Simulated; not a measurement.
**BeSb: a trial structure relaxed**

Where does this trial cell of BeSb go when cell and atoms are let free?

Computed with an electronic-structure code (DFT PBE, scalar-relativistic, plane waves, PAW, unless a step's input says otherwise).

### 1 The system as given

It takes space group P-6m2 (No. 187, hexagonal). Conventional cell: a = 3.392 Å, b = 3.392 Å, c = 3.267 Å, α = 90.00°, β = 90.00°, γ = 120.00°. Be (site symmetry -6m2) has 6 Sb at 2.55 Å as nearest neighbours. Sb (site symmetry -6m2) has 6 Be at 2.55 Å as nearest neighbours.

As a file:

```xyz
2
Lattice="3.3915 0.0000 0.0000 -1.6958 2.9371 0.0000 0.0000 0.0000 3.2671" Properties=species:S:1:pos:R:3 pbc="T T T"
Be    0.0000    0.0000    0.0000
Sb    0.0000    1.9581    1.6335
```

Recipe of the guess: close-packed metal layers stacked A|A, with sites between them filled layer by layer (P-6m2, No. 187). The dimensions are guesses.

### 2 A first look at the guess

Input file input.yaml:

```yaml
crystal:
  lattice:
    - [3.3915, 0.0, 0.0]
    - [-1.69575, 2.93712516, 0.0]
    - [0.0, 0.0, 3.26705326]
  atoms:
    - { symbol: Be, position: [0.0, 0.0, 0.0] }
    - { symbol: Sb, position: [0.33333333, 0.66666667, 0.5] }
basis:
  ecutwfc: 420
kpoints:
  mp_grid: { grid: [6, 6, 6] }
hamiltonian:
  xc: pbe
scf:
  occupations: { method: gaussian, width: 0.1 }
  lower_state_search: "off"
output:
  forces: true
  stress: true
  eigenvalues: true
```

Started as:

```console
dft run input.yaml --threads 1 --pin off --max-ram 2048MiB --backend cpu --events-out ev --progress --plain --runs-dir out
```

Standard output (excerpt; [...] marks lines left out):

```text
Warning: RAYON_NUM_THREADS=1 ignored (pool sized by the plan → 1); use --threads N
[...]
Pseudopotentials: kind: paw
Pseudopotential: Be, paw, valence charge 2, recommended cutoff 420 eV (normal), Be.paw
Pseudopotential: Sb, paw, valence charge 15, recommended cutoff 420 eV (normal), Sb.paw
Functional definition: PBE
[...]
Crystal: 2 atoms, lattice volume = 32.544 Å³
Basis set: ecut = 420 eV, 623 PW (Γ), exchange–correlation on 48×48×48 points (8 copies of the dense FFT grid, shifted against one another)
Bands: 13, of which v1, the nominal top of the filled ones, is band 9 counted from 1 (8 counted from 0)
Symmetry: 12 space group operations
Space group: P-6m2 (ITA 187), of the structure as read, at distance tolerance 3.2e-5 Å
k-points: 28 of 216 (time reversal used)
[...]
SCF iter   1: F=—  HF=-6575.830706 eV  |F-HF|=—  |Δ(HF+E_count)|=         —  Δρ=2.64e-3  dr2=1.55e-3  ethr=1.77e-3  ⟨swp⟩=5.3  Hψ=2077  notcnv=0
[...]
SCF iter   6: F=-6575.830293 eV  HF=-6575.830293 eV  |F-HF|=1.33e-8  |Δ(HF+E_count)|=   1.68e-7  Δρ=7.15e-6  dr2=1.30e-8  ethr=5.88e-10  ⟨swp⟩=7.0  Hψ=1754  notcnv=0
[...]
SCF converged after 6 iterations
Free energy (F): -6575.830293 eV
[...]
E sigma→0 (E₀):  -6575.828754 eV
Entropy (-TS):   -0.003078 eV (-1.539 meV/atom)
Fermi energy:    11.849388 eV
[...]
--- Forces (eV/Å), atoms counted from 1 ---
  atom   1  Be    -0.00000000     0.00000000    -0.00000000
  atom   2  Sb     0.00000000    -0.00000000     0.00000000
[...]
--- Stress (GPa, compression-positive) ---
       12.398799      -0.000000       0.000000
       -0.000000      12.398799       0.000000
        0.000000       0.000000      20.246929
  P = ⅓ Tr σ = 15.0148 GPa (150.148 kbar)
--- Band table (eV; the first three rows and the last of 28) ---
  k-point 0: bands = ["-17.1453", "-17.1029", "-17.1029", "-17.0481", "-17.0481", "-1.4825", "11.0814", "13.3963", "13.3963", "15.8002", "17.2789", "17.2789", "18.3429"]
[...]
```

Run time: 1.6 s. Hardware: 1 thread of Intel Xeon 6975P-C (Granite Rapids), shared host; peak memory 0.34 GiB.

From the probe: pressure 15.0 GPa, largest force 0.00 eV/Å, gap on this mesh none (metal). A cheap, loose relaxation comes first.

### 3 Rough relaxation on the coarse mesh

input.yaml, as its differences from that of step 2:

```diff
@@ -21 +21,6 @@
   eigenvalues: true
+relax:
+  adjacent_minimum: "off"
+  f_tol: 0.04
+  max_steps: 70
+  cell: { stress_tol: 0.4 }
```

Started as:

```console
dft run input.yaml --threads 1 --pin off --max-ram 2048MiB --backend cpu --events-out ev --progress --plain --runs-dir out
```

Standard output:

```text
Warning: RAYON_NUM_THREADS=1 ignored (pool sized by the plan → 1); use --threads N
Engine: dft, x86_64-unknown-linux-gnu
Pseudopotentials: kind: paw
Pseudopotential: Be, paw, valence charge 2, recommended cutoff 420 eV (normal), Be.paw
Pseudopotential: Sb, paw, valence charge 15, recommended cutoff 420 eV (normal), Sb.paw
Functional definition: PBE
  parameter kappa = 0.804
  parameter beta = 0.06672455060314922
  exchange = pbe_x(kappa = kappa, mu = beta*pi^2/3)
  correlation = pbe_c(beta = beta)
Crystal: 2 atoms, lattice volume = 32.544 Å³
Basis set: ecut = 420 eV, 623 PW (Γ), exchange–correlation on 48×48×48 points (8 copies of the dense FFT grid, shifted against one another)
Bands: 13, of which v1, the nominal top of the filled ones, is band 9 counted from 1 (8 counted from 0)
Symmetry: 12 space group operations
Space group: P-6m2 (ITA 187), of the structure as read, at distance tolerance 3.2e-5 Å
k-points: 28 of 216 (time reversal used)
Non-local potential: Be, projectors of the file, l = 0: 2, l = 1: 2, l = 2: 1
Non-local potential: Sb, projectors of the file, l = 0: 2, l = 1: 2, l = 2: 2, l = 3: 2
PAW form: soft (Blöchl's): semilocal exchange-correlation on the pseudo side does not see the compensation charge
PAW one-centre angular grid: Be, 110 points (default); XC on 64 Gauss nodes
PAW one-centre angular grid: Sb, 590 points (default); XC on 64 Gauss nodes
Initial density: superposition of atomic densities (neutral atoms: chi_scale 0, normalization atom), corrected by the library's trained network
Initial wavefunctions: pseudopotential atomic-orbital guess
Functional: x = pbe(κ = 0.804, μ = 0.2195149727645171), c = pbe(β = 0.06672455060314922)
SCF iter   1: F=—  HF=-6575.830707 eV  |F-HF|=—  |Δ(HF+E_count)|=         —  Δρ=2.64e-3  dr2=1.55e-3  ethr=1.77e-3  ⟨swp⟩=5.3  Hψ=2077  notcnv=0
preconditioner: auto → none  [metal: Δε(μ)=0.050 eV  Ē_g=10.565 eV  σ=0.100 eV  W_gap=0.27  n_scr=8 (ndim 8)  ℏωp=17.2 eV  f_vac=0.000  D(μ)=0.62/eV (n_scr^D=0)  sad-step TF]
SCF iter   2: F=—  HF=-6575.830305 eV  |F-HF|=—  |Δ(HF+E_count)|=   4.01e-4  Δρ=1.50e-3  dr2=5.99e-4  ethr=9.11e-6  ⟨swp⟩=2.0  Hψ=728  notcnv=0
SCF iter   3: F=—  HF=-6575.830415 eV  |F-HF|=—  |Δ(HF+E_count)|=   1.10e-4  Δρ=7.65e-4  dr2=2.27e-4  ethr=3.52e-6  ⟨swp⟩=2.0  Hψ=569  notcnv=0
SCF iter   4: F=—  HF=-6575.830309 eV  |F-HF|=—  |Δ(HF+E_count)|=   1.06e-4  Δρ=2.15e-4  dr2=1.20e-5  ethr=1.33e-6  ⟨swp⟩=2.5  Hψ=583  notcnv=0
SCF iter   5: F=—  HF=-6575.830293 eV  |F-HF|=—  |Δ(HF+E_count)|=   1.57e-5  Δρ=4.62e-5  dr2=4.90e-7  ethr=7.04e-8  ⟨swp⟩=2.4  Hψ=575  notcnv=0
SCF iter   6: F=-6575.830293 eV  HF=-6575.830293 eV  |F-HF|=1.33e-8  |Δ(HF+E_count)|=   1.68e-7  Δρ=7.15e-6  dr2=1.30e-8  ethr=5.88e-10  ⟨swp⟩=7.0  Hψ=1754  notcnv=0
SCF 1 converged in 6 iterations: F = -6575.830293 eV  dr2 = 1.30e-8
relax step   1: F+E_penalty+E_count = -6575.83029290 eV  Δ(F+E_penalty+E_count) = +0.000e0 eV  max|allowed force component| = 2.313e-17 eV/Å  Δτ_max = 0.0000 Å  P = +15.015 GPa  Ω = 32.544 Å³  (6 SCF iters, dr2 threshold 1.00e-7 eV, accepted)
Crystal: 2 atoms, lattice volume = 36.135 Å³
Basis set: ecut = 420 eV, 701 PW (Γ), exchange–correlation on 48×48×48 points (8 copies of the dense FFT grid, shifted against one another)
Initial density: handed on by an earlier stage of this run
Initial wavefunctions: those handed on with the density
iter 1 solved again at ethr=1.41e-4 eV; its pass at ethr=3.10e-3 eV (dr2=2.39e-2 eV) is discarded
SCF iter   1: F=—  HF=-6576.052212 eV  |F-HF|=—  |Δ(HF+E_count)|=         —  Δρ=5.92e-3  dr2=2.49e-2  ethr=1.41e-4  ⟨swp⟩=1.0  Hψ=2758  notcnv=0
preconditioner: auto → none  [insulator: Δε(μ)=0.369 eV  Ē_g=9.932 eV  σ=0.100 eV  W_gap=0.94  n_scr=8 (ndim 8)  ℏωp=16.3 eV  f_vac=0.000  D(μ)=0.28/eV (n_scr^D=0)  ε∞_Penn≈3.7]
SCF iter   2: F=—  HF=-6576.042906 eV  |F-HF|=—  |Δ(HF+E_count)|=   9.31e-3  Δρ=1.41e-3  dr2=7.36e-4  ethr=1.41e-4  ⟨swp⟩=2.0  Hψ=552  notcnv=0
SCF iter   3: F=—  HF=-6576.042683 eV  |F-HF|=—  |Δ(HF+E_count)|=   2.23e-4  Δρ=4.04e-4  dr2=5.67e-5  ethr=4.33e-6  ⟨swp⟩=2.8  Hψ=617  notcnv=0
SCF iter   4: F=—  HF=-6576.042678 eV  |F-HF|=—  |Δ(HF+E_count)|=   5.61e-6  Δρ=9.96e-5  dr2=2.61e-6  ethr=3.34e-7  ⟨swp⟩=2.0  Hψ=412  notcnv=0
SCF iter   5: F=-6576.042679 eV  HF=-6576.042679 eV  |F-HF|=6.68e-9  |Δ(HF+E_count)|=   1.18e-6  Δρ=7.51e-6  dr2=1.06e-8  ethr=1.18e-9  ⟨swp⟩=6.1  Hψ=1667  notcnv=0
SCF 2 converged in 5 iterations: F = -6576.042679 eV  dr2 = 1.06e-8
relax step   2: F+E_penalty+E_count = -6576.04267887 eV  Δ(F+E_penalty+E_count) = -2.124e-1 eV  max|allowed force component| = 8.327e-17 eV/Å  Δτ_max = 0.0000 Å  P = +3.925 GPa  Ω = 36.135 Å³  energy of the carried Pulay correction = -9.497e-4 eV  (5 SCF iters, dr2 threshold 2.00e-7 eV, accepted)
Crystal: 2 atoms, lattice volume = 37.973 Å³
Basis set: ecut = 420 eV, 737 PW (Γ), exchange–correlation on 48×48×48 points (8 copies of the dense FFT grid, shifted against one another)
iter 1 solved again at ethr=1.77e-5 eV; its pass at ethr=3.10e-3 eV (dr2=3.01e-3 eV) is discarded
SCF iter   1: F=—  HF=-6576.060348 eV  |F-HF|=—  |Δ(HF+E_count)|=         —  Δρ=2.13e-3  dr2=3.15e-3  ethr=1.77e-5  ⟨swp⟩=2.2  Hψ=2815  notcnv=0
preconditioner: auto → none  [insulator: Δε(μ)=0.132 eV  Ē_g=9.615 eV  σ=0.100 eV  W_gap=0.64  n_scr=8 (ndim 8)  ℏωp=15.9 eV  f_vac=0.000  D(μ)=0.93/eV (n_scr^D=8)  ε∞_Penn≈3.7]
SCF iter   2: F=—  HF=-6576.059274 eV  |F-HF|=—  |Δ(HF+E_count)|=   1.07e-3  Δρ=5.76e-4  dr2=9.98e-5  ethr=1.77e-5  ⟨swp⟩=2.0  Hψ=418  notcnv=0
SCF iter   3: F=—  HF=-6576.059242 eV  |F-HF|=—  |Δ(HF+E_count)|=   3.18e-5  Δρ=2.13e-4  dr2=1.22e-5  ethr=5.87e-7  ⟨swp⟩=2.4  Hψ=605  notcnv=0
SCF iter   4: F=—  HF=-6576.059246 eV  |F-HF|=—  |Δ(HF+E_count)|=   3.74e-6  Δρ=4.56e-5  dr2=5.01e-7  ethr=7.16e-8  ⟨swp⟩=2.2  Hψ=432  notcnv=0
SCF iter   5: F=-6576.059246 eV  HF=-6576.059246 eV  |F-HF|=3.48e-10  |Δ(HF+E_count)|=   3.25e-7  Δρ=2.69e-6  dr2=1.53e-9  ethr=1.18e-9  ⟨swp⟩=5.4  Hψ=1609  notcnv=0
SCF 3 converged in 5 iterations: F = -6576.059246 eV  dr2 = 1.53e-9
relax step   3: F+E_penalty+E_count = -6576.05924624 eV  Δ(F+E_penalty+E_count) = -1.657e-2 eV  max|allowed force component| = 1.665e-16 eV/Å  Δτ_max = 0.0000 Å  P = +0.481 GPa  Ω = 37.973 Å³  energy of the carried Pulay correction = -1.394e-3 eV  (5 SCF iters, dr2 threshold 2.00e-7 eV, accepted)
Crystal: 2 atoms, lattice volume = 38.234 Å³
Basis set: ecut = 420 eV, 761 PW (Γ), exchange–correlation on 48×48×48 points (8 copies of the dense FFT grid, shifted against one another)
iter 1 solved again at ethr=2.32e-6 eV; its pass at ethr=3.10e-3 eV (dr2=3.95e-4 eV) is discarded
SCF iter   1: F=—  HF=-6576.063466 eV  |F-HF|=—  |Δ(HF+E_count)|=         —  Δρ=8.46e-4  dr2=4.07e-4  ethr=2.32e-6  ⟨swp⟩=1.8  Hψ=2953  notcnv=0
preconditioner: auto → none  [insulator: Δε(μ)=0.256 eV  Ē_g=9.551 eV  σ=0.100 eV  W_gap=0.91  n_scr=8 (ndim 8)  ℏωp=15.9 eV  f_vac=0.000  D(μ)=0.36/eV (n_scr^D=0)  ε∞_Penn≈3.8]
SCF iter   2: F=—  HF=-6576.063361 eV  |F-HF|=—  |Δ(HF+E_count)|=   1.05e-4  Δρ=3.35e-4  dr2=3.82e-5  ethr=2.32e-6  ⟨swp⟩=1.9  Hψ=406  notcnv=0
SCF iter   3: F=—  HF=-6576.063363 eV  |F-HF|=—  |Δ(HF+E_count)|=   2.69e-6  Δρ=1.04e-4  dr2=2.48e-6  ethr=2.25e-7  ⟨swp⟩=2.0  Hψ=451  notcnv=0
SCF iter   4: F=-6576.063364 eV  HF=-6576.063364 eV  |F-HF|=3.86e-8  |Δ(HF+E_count)|=   7.74e-7  Δρ=2.11e-5  dr2=9.65e-8  ethr=1.18e-9  ⟨swp⟩=6.7  Hψ=1870  notcnv=0
SCF 4 converged in 4 iterations: F = -6576.063364 eV  dr2 = 9.65e-8
relax step   4: F+E_penalty+E_count = -6576.06336420 eV  Δ(F+E_penalty+E_count) = -4.118e-3 eV  max|allowed force component| = 7.864e-17 eV/Å  Δτ_max = 0.0000 Å  P = -0.427 GPa  Ω = 38.234 Å³  energy of the carried Pulay correction = -1.460e-3 eV  (4 SCF iters, dr2 threshold 2.00e-7 eV, accepted)
Crystal: 2 atoms, lattice volume = 38.064 Å³
iter 1 solved again at ethr=5.71e-7 eV; its pass at ethr=3.10e-3 eV (dr2=9.71e-5 eV) is discarded
SCF iter   1: F=—  HF=-6576.064483 eV  |F-HF|=—  |Δ(HF+E_count)|=         —  Δρ=3.97e-4  dr2=1.16e-4  ethr=5.71e-7  ⟨swp⟩=2.2  Hψ=2674  notcnv=0
preconditioner: auto → none  [insulator: Δε(μ)=0.247 eV  Ē_g=9.577 eV  σ=0.100 eV  W_gap=0.90  n_scr=8 (ndim 8)  ℏωp=15.9 eV  f_vac=0.000  D(μ)=0.38/eV (n_scr^D=0)  ε∞_Penn≈3.8]
SCF iter   2: F=—  HF=-6576.064435 eV  |F-HF|=—  |Δ(HF+E_count)|=   4.73e-5  Δρ=1.18e-4  dr2=6.12e-6  ethr=5.71e-7  ⟨swp⟩=2.0  Hψ=425  notcnv=0
SCF iter   3: F=—  HF=-6576.064434 eV  |F-HF|=—  |Δ(HF+E_count)|=   1.32e-6  Δρ=3.96e-5  dr2=4.53e-7  ethr=3.60e-8  ⟨swp⟩=2.5  Hψ=586  notcnv=0
SCF iter   4: F=-6576.064434 eV  HF=-6576.064434 eV  |F-HF|=6.21e-9  |Δ(HF+E_count)|=   1.87e-8  Δρ=9.25e-6  dr2=1.82e-8  ethr=1.18e-9  ⟨swp⟩=5.3  Hψ=1610  notcnv=0
SCF 5 converged in 4 iterations: F = -6576.064434 eV  dr2 = 1.82e-8
relax step   5: F+E_penalty+E_count = -6576.06443400 eV  Δ(F+E_penalty+E_count) = -1.070e-3 eV  max|allowed force component| = 1.850e-17 eV/Å  Δτ_max = 0.0000 Å  P = +0.008 GPa  Ω = 38.064 Å³  energy of the carried Pulay correction = -1.418e-3 eV  (4 SCF iters, dr2 threshold 2.00e-7 eV, accepted)
Initial wavefunctions: pseudopotential atomic-orbital guess (no wavefunctions were taken with the density)
iter 1 solved again at ethr=3.98e-7 eV; its pass at ethr=3.10e-3 eV (dr2=6.77e-5 eV) is discarded
SCF iter   1: F=—  HF=-6576.065875 eV  |F-HF|=—  |Δ(HF+E_count)|=         —  Δρ=1.05e-4  dr2=4.29e-7  ethr=3.98e-7  ⟨swp⟩=2.2  Hψ=2964  notcnv=0
preconditioner: auto → none  [insulator: Δε(μ)=0.246 eV  Ē_g=9.579 eV  σ=0.100 eV  W_gap=0.90  n_scr=8 (ndim 8)  ℏωp=15.9 eV  f_vac=0.000  D(μ)=0.38/eV (n_scr^D=0)  ε∞_Penn≈3.8]
SCF iter   2: F=—  HF=-6576.065872 eV  |F-HF|=—  |Δ(HF+E_count)|=   3.60e-6  Δρ=5.28e-5  dr2=1.03e-7  ethr=2.52e-9  ⟨swp⟩=2.8  Hψ=567  notcnv=0
SCF iter   3: F=—  HF=-6576.065873 eV  |F-HF|=—  |Δ(HF+E_count)|=   1.29e-6  Δρ=5.51e-6  dr2=5.26e-9  ethr=6.05e-10  ⟨swp⟩=2.0  Hψ=456  notcnv=0
SCF iter   4: F=-6576.065873 eV  HF=-6576.065873 eV  |F-HF|=2.60e-10  |Δ(HF+E_count)|=   9.96e-9  Δρ=1.17e-6  dr2=2.23e-10  ethr=7.53e-12  ⟨swp⟩=5.2  Hψ=1317  notcnv=0
SCF 6 converged in 4 iterations: F = -6576.065873 eV  dr2 = 2.23e-10
relax step   6: F+E_penalty+E_count = -6576.06587311 eV  Δ(F+E_penalty+E_count) = -1.439e-3 eV  max|allowed force component| = 9.252e-18 eV/Å  Δτ_max = 0.0000 Å  P = +0.030 GPa  Ω = 38.064 Å³  stress off target by 3.16e-1 GPa  SCF on the basis re-selected at this cell (its energy is not comparable with the rows above)  (4 SCF iters)
basis re-selected at this cell: Δ(F+E_penalty+E_count) = -1.439e-3 eV, ΔP = +0.021 GPa vs the last step (what re-selecting the basis moved, of the pressure what is left beyond the Pulay correction that the steps carried, after the strain that the cell walked since its last selection, with what the two solves' SCF thresholds leave and, on support functions, any second-order correction that the steps lacked; it is no measure of the basis error at this ecutwfc). This SCF's stress stands 3.16e-1 GPa from its target on what of the cell is left free (relax.cell.stress_tol is 4.00e-1 GPa) and its largest allowed force component is 9.25e-18 eV/Å (relax.f_tol is 4.00e-2 eV/Å): within both
SCF converged after 4 iterations
Free energy (F): -6576.065873 eV
Harris-Foulkes:  -6576.065873 eV  (|F-HF|=2.60e-10)
Internal energy: -6576.063993 eV  (E = F + TS)
E sigma→0 (E₀):  -6576.064933 eV
Entropy (-TS):   -0.001880 eV (-0.940 meV/atom)
Fermi energy:    9.499280 eV
--- Per-component energies (eV) ---
  E_band       = -158.882966
  E_kinetic    = 224.656444
  E_local      = -1628.279309  (includes V_loc(G=0)·N_el)
  E_nonlocal   = 367.286211
  E_hartree    = 744.849522
  E_xc         = -157.005029
  E_vxc        = -115.582194  (∫ρ·V_xc dr)
  E_paw        = -4635.301670  (= ΣΔE_a)
  E_vpaw       = -496.662743  (= ΣTr[D̂ρ^β])
  E_aug_tail   = -0.000002  (compensation charges beyond the density's cutoff)
  E_ewald      = -1492.270160
  E_smearing   = -0.001880  (= −TS)
  E_closure    = 0.000000  (closes the sum)
  Σ components = -6576.065873   (vs F -6576.065873, Δ=0.00e0)
--- Forces (eV/Å), atoms counted from 1 ---
  atom   1  Be     0.00000000     0.00000000     0.00000000
  atom   2  Sb     0.00000000     0.00000000     0.00000000
  max |Σ_I F_I| component: 2.49e-17 eV/Å
--- Stress (GPa, compression-positive) ---
       -0.113680      -0.000000       0.000000
        0.000000      -0.113680       0.000000
        0.000000       0.000000       0.316008
  P = ⅓ Tr σ = 0.0295 GPa (0.295 kbar)
--- Band table (eV; the first three rows and the last of 28) ---
  k-point 0: bands = ["-19.2638", "-19.2524", "-19.2524", "-19.2165", "-19.2165", "-2.5784", "8.7575", "11.0397", "11.0397", "12.4753", "14.7199", "14.7199", "15.4327"]
  k-point 1: bands = ["-19.2519", "-19.2519", "-19.2507", "-19.2204", "-19.2204", "-2.2883", "6.6296", "11.3782", "11.3782", "14.3310", "14.8404", "14.8404", "16.3912"]
  k-point 2: bands = ["-19.2509", "-19.2509", "-19.2281", "-19.2281", "-19.2243", "-1.5062", "3.9933", "12.3287", "12.3287", "14.8325", "14.8325", "15.2203", "17.8015"]
  k-point 27: bands = ["-19.2469", "-19.2462", "-19.2307", "-19.2272", "-19.1854", "2.3093", "5.5369", "5.6179", "7.4033", "8.8372", "9.4022", "19.5981", "19.7131"]
--- Relaxed structure (5 steps of the walk, 5 accepted, 1 SCFs on fresh bases) ---
  F+E_penalty+E_count = -6576.06587311 eV   max|allowed force component| = 9.252e-18 eV/Å   (the final SCF, on the basis selected at the relaxed cell)
  cell:  # Å, volume = 38.0638 Å³
    - [3.5553843937656135, 3.0687869348185257e-34, -1.773076895672927e-33]
    - [-1.7776921968828068, 3.079053205219757, 6.11915877542879e-18]
    - [-1.7080161135828902e-33, 6.806525615051929e-18, 3.4770287902123758]
  atoms:
    - { symbol: Be, position: [-1.850371700815423e-17, -9.25185860747469e-18, -5.895006267474305e-35] }
    - { symbol: Sb, position: [0.3333333333333333, 0.6666666666666666, 0.5] }
```

It took 4.9 s on 1 thread of Intel Xeon 6975P-C (Granite Rapids), shared host; peak memory 0.36 GiB.

Relaxation path:

| step | E - E(step 1) (eV/cell) | largest force component (eV/Å) | pressure (GPa) | volume (Å³) |
| --- | --- | --- | --- | --- |
| 1 | 0.0000 | 0.0000 | 15.01 | 32.54 |
| 2 | -0.2124 | 0.0000 | 3.92 | 36.13 |
| 3 | -0.2290 | 0.0000 | 0.48 | 37.97 |
| 4 | -0.2331 | 0.0000 | -0.43 | 38.23 |
| 5 | -0.2341 | 0.0000 | 0.01 | 38.06 |
| 6 | -0.2356 | 0.0000 | 0.03 | 38.06 |

Step 1 is the start. Step 6 repeats the geometry before it on a plane-wave basis chosen anew for that cell, so its energy need not be comparable with the rows above.

|  | before | after | change |
| --- | --- | --- | --- |
| a (Å) | 3.392 | 3.555 | +4.8 % |
| b (Å) | 3.392 | 3.555 | +4.8 % |
| c (Å) | 3.267 | 3.477 | +6.4 % |
| volume (Å³/atom) | 16.27 | 19.03 | +17.0 % |
| shortest distance (Å) | 2.550 | 2.690 | +5.5 % |
| space group (0.01 Å) | P-6m2 | P-6m2 | same |

The run keeps the 12 symmetry operations of the start, so it could not have lowered the symmetry.

[end of part 1 of 2]
